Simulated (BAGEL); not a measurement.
**CH5B2O (SMILES [BH]OBC) at UHF/def2-SVP (density fitting with qzvpp-jkfit)**

Aim: the vertical ionisation energy of CH5B2O at UHF/def2-SVP (density fitting with qzvpp-jkfit), from 2 runs. 

The results are computed with BAGEL 1.2.2.

2 further runs of the same task are left out: 2 set aside as unsound or not needed.

### 1 Starting point

The species is CH5B2O (9 atoms), meant as a doublet with charge 0. SMILES: `[BH]OBC`. The coordinates come from a GFN2-xTB relaxation. This is one conformer, not always the lowest.

Bond lengths: B1–O2 1.258 Å, O2–B3 1.324 Å, B3–C4 1.598 Å, B1–H5 1.166 Å, B3–H6 1.180 Å, C4–H7 1.089 Å, C4–H8 1.088 Å, C4–H9 1.088 Å. Some angles: B1–O2–B3 175.3°, O2–B3–C4 119.8°, O2–B1–H5 130.6°, O2–B3–H6 118.2°, C4–B3–H6 122.0°, B3–C4–H7 111.2°, B3–C4–H8 112.4°, B3–C4–H9 111.4°, H7–C4–H8 107.6°, H7–C4–H9 106.2°.

### 2 The energy at UHF/def2-SVP (density fitting with qzvpp-jkfit)

File job.json:

```json
{ "bagel": [

{
  "title": "molecule",
  "basis": "svp",
  "df_basis": "qzvpp-jkfit",
  "angstrom": true,
  "geometry": [
    { "atom": "B", "xyz": [       0.361570,       1.310740,      -1.896460 ] },
    { "atom": "O", "xyz": [       0.385700,       0.838350,      -0.730760 ] },
    { "atom": "B", "xyz": [       0.471340,       0.259520,       0.457080 ] },
    { "atom": "C", "xyz": [      -0.368490,      -1.066960,       0.756510 ] },
    { "atom": "H", "xyz": [      -0.322560,       2.128050,      -2.369380 ] },
    { "atom": "H", "xyz": [       1.192130,       0.737860,       1.259620 ] },
    { "atom": "H", "xyz": [       0.288820,      -1.914520,       0.946810 ] },
    { "atom": "H", "xyz": [      -1.022780,      -1.338110,      -0.069440 ] },
    { "atom": "H", "xyz": [      -0.985730,      -0.954940,       1.646020 ] }
  ]
},

{
  "title": "uhf",
  "nopen": 1
},

{
  "title": "print",
  "file": "orbitals.molden",
  "orbitals": true
}

]}
```

Started as:

```bash
BAGEL_NUM_THREADS=1 BAGEL job.json > job.out
```

The log of the run:

```text
* using 1 threads per process

  ===============================================================
  ===============================================================

  *** Geometry ***

  { "atom" : "B", "xyz" : [      0.683268,      2.476940,     -3.583790 ] },
  { "atom" : "O", "xyz" : [      0.728867,      1.584252,     -1.380936 ] },
  { "atom" : "B", "xyz" : [      0.890704,      0.490422,      0.863756 ] },
  { "atom" : "C", "xyz" : [     -0.696345,     -2.016262,      1.429597 ] },
  { "atom" : "H", "xyz" : [     -0.609550,      4.021432,     -4.477479 ] },
  { "atom" : "H", "xyz" : [      2.252799,      1.394353,      2.380337 ] },
  { "atom" : "H", "xyz" : [      0.545791,     -3.617918,      1.789212 ] },
  { "atom" : "H", "xyz" : [     -1.932774,     -2.528661,     -0.131223 ] },
  { "atom" : "H", "xyz" : [     -1.862760,     -1.804575,      3.110527 ] },

  Number of auxiliary basis functions:      392

  Since a DF basis is specified, we compute 2- and 3-index integrals:
    o Being stored without compression. Storage requirement is 0.021 GB

  Number of basis functions:       81
  Number of electrons      :       29

    * METHOD: MOLECULE                             0.12

  *** Open-shell HF ***

  === Nuclear Repulsion ===
    94.5903238622

      * DIIS with orbital gradients will be used.

  === UHF iteration (svp) ===
      0       -164.68535872          0.04030047           0.05
      1       -164.84045047          0.02576581           0.05
      2       -164.88154539          0.01550739           0.05
      3       -164.90533653          0.00159370           0.05
      4       -164.90613076          0.00068021           0.05
      5       -164.90630274          0.00019715           0.05
      6       -164.90634802          0.00004677           0.05
      7       -164.90635303          0.00001392           0.05
      8       -164.90635377          0.00000488           0.05
      9       -164.90635390          0.00000228           0.05
     10       -164.90635393          0.00000137           0.05
     11       -164.90635394          0.00000088           0.05
     12       -164.90635394          0.00000053           0.05
     13       -164.90635394          0.00000023           0.05
     14       -164.90635394          0.00000009           0.06
     15       -164.90635394          0.00000004           0.05
     16       -164.90635394          0.00000002           0.05
     17       -164.90635394          0.00000001           0.05
     18       -164.90635394          0.00000001           0.05
    * SCF iteration converged.

    * S^2 (UHF) is 0.7537

    * Permanent dipole moment:
           (    0.196903,     0.135721,    -0.392979) a.u.

    * METHOD: UHF                                  1.12

    * METHOD: PRINT                                0.01

  ===============================================================
```

Run time: 1.4 s. Hardware: 1 thread of Arm Neoverse V2, shared host; peak memory 0.093 GiB.

### 3 The singlet cation, same level

File calc.json:

```json
{ "bagel": [

{
  "title": "molecule",
  "basis": "svp",
  "df_basis": "qzvpp-jkfit",
  "angstrom": true,
  "geometry": [
    { "atom": "B", "xyz": [    0.361570,    1.310740,   -1.896460 ] },
    { "atom": "O", "xyz": [    0.385700,    0.838350,   -0.730760 ] },
    { "atom": "B", "xyz": [    0.471340,    0.259520,    0.457080 ] },
    { "atom": "C", "xyz": [   -0.368490,   -1.066960,    0.756510 ] },
    { "atom": "H", "xyz": [   -0.322560,    2.128050,   -2.369380 ] },
    { "atom": "H", "xyz": [    1.192130,    0.737860,    1.259620 ] },
    { "atom": "H", "xyz": [    0.288820,   -1.914520,    0.946810 ] },
    { "atom": "H", "xyz": [   -1.022780,   -1.338110,   -0.069440 ] },
    { "atom": "H", "xyz": [   -0.985730,   -0.954940,    1.646020 ] }
  ]
},
{ "title": "hf", "charge": 1 },
{ "title": "print", "file": "orbitals.molden", "orbitals": true }

]}
```

Started as:

```bash
BAGEL_NUM_THREADS=1 BAGEL calc.json > calc.out
```

The log of the run:

```text
* using 1 threads per process

  ===============================================================
  ===============================================================

  *** Geometry ***

  { "atom" : "B", "xyz" : [      0.683268,      2.476940,     -3.583790 ] },
  { "atom" : "O", "xyz" : [      0.728867,      1.584252,     -1.380936 ] },
  { "atom" : "B", "xyz" : [      0.890704,      0.490422,      0.863756 ] },
  { "atom" : "C", "xyz" : [     -0.696345,     -2.016262,      1.429597 ] },
  { "atom" : "H", "xyz" : [     -0.609550,      4.021432,     -4.477479 ] },
  { "atom" : "H", "xyz" : [      2.252799,      1.394353,      2.380337 ] },
  { "atom" : "H", "xyz" : [      0.545791,     -3.617918,      1.789212 ] },
  { "atom" : "H", "xyz" : [     -1.932774,     -2.528661,     -0.131223 ] },
  { "atom" : "H", "xyz" : [     -1.862760,     -1.804575,      3.110527 ] },

  Number of auxiliary basis functions:      392

  Since a DF basis is specified, we compute 2- and 3-index integrals:
    o Being stored without compression. Storage requirement is 0.021 GB

  Number of basis functions:       81
  Number of electrons      :       29

    * METHOD: MOLECULE                             0.13

  *** RHF ***

  === Nuclear Repulsion ===
    94.5903238622

      * DIIS with orbital gradients will be used.

  === RHF iteration (svp) ===
      0       -164.43493429          0.02016144           0.03
      1       -164.58015650          0.01351082           0.03
      2       -164.64260749          0.00216133           0.03
      3       -164.64501115          0.00071836           0.03
      4       -164.64526227          0.00012372           0.03
      5       -164.64527528          0.00002872           0.03
      6       -164.64527620          0.00000966           0.03
      7       -164.64527630          0.00000355           0.03
      8       -164.64527631          0.00000146           0.03
      9       -164.64527632          0.00000054           0.03
     10       -164.64527632          0.00000016           0.03
     11       -164.64527632          0.00000005           0.03
     12       -164.64527632          0.00000001           0.03
     13       -164.64527632          0.00000001           0.03
    * SCF iteration converged.

    * Permanent dipole moment:
           (   -0.419192,    -1.274948,     2.184749) a.u.

    * METHOD: HF                                   0.47

    * METHOD: PRINT                                0.01

  ===============================================================
```

It took 0.76 s on 1 thread of Arm Neoverse V2, shared host; peak memory 0.093 GiB.

### 4 Outcome

Level: UHF/def2-SVP (density fitting with qzvpp-jkfit).

| quantity | value |
| --- | --- |
| doublet CH5B2O: total energy | -164.90635 Eh |
| doublet CH5B2O: dipole moment | 1.17 D |
| doublet CH5B2O: ⟨S²⟩ | 0.754 |
| singlet cation: total energy | -164.64528 Eh |
| singlet cation: HOMO energy | -17.37 eV |
| singlet cation: LUMO energy | -6.09 eV |
| singlet cation: HOMO–LUMO gap | 11.28 eV |
| vertical ionisation energy (to the singlet cation) | 7.104 eV |

**Reading.** The vertical ionisation energy comes to 7.10 eV (164 kcal/mol). Only the singlet of the ionised species was computed; a triplet could lie lower.
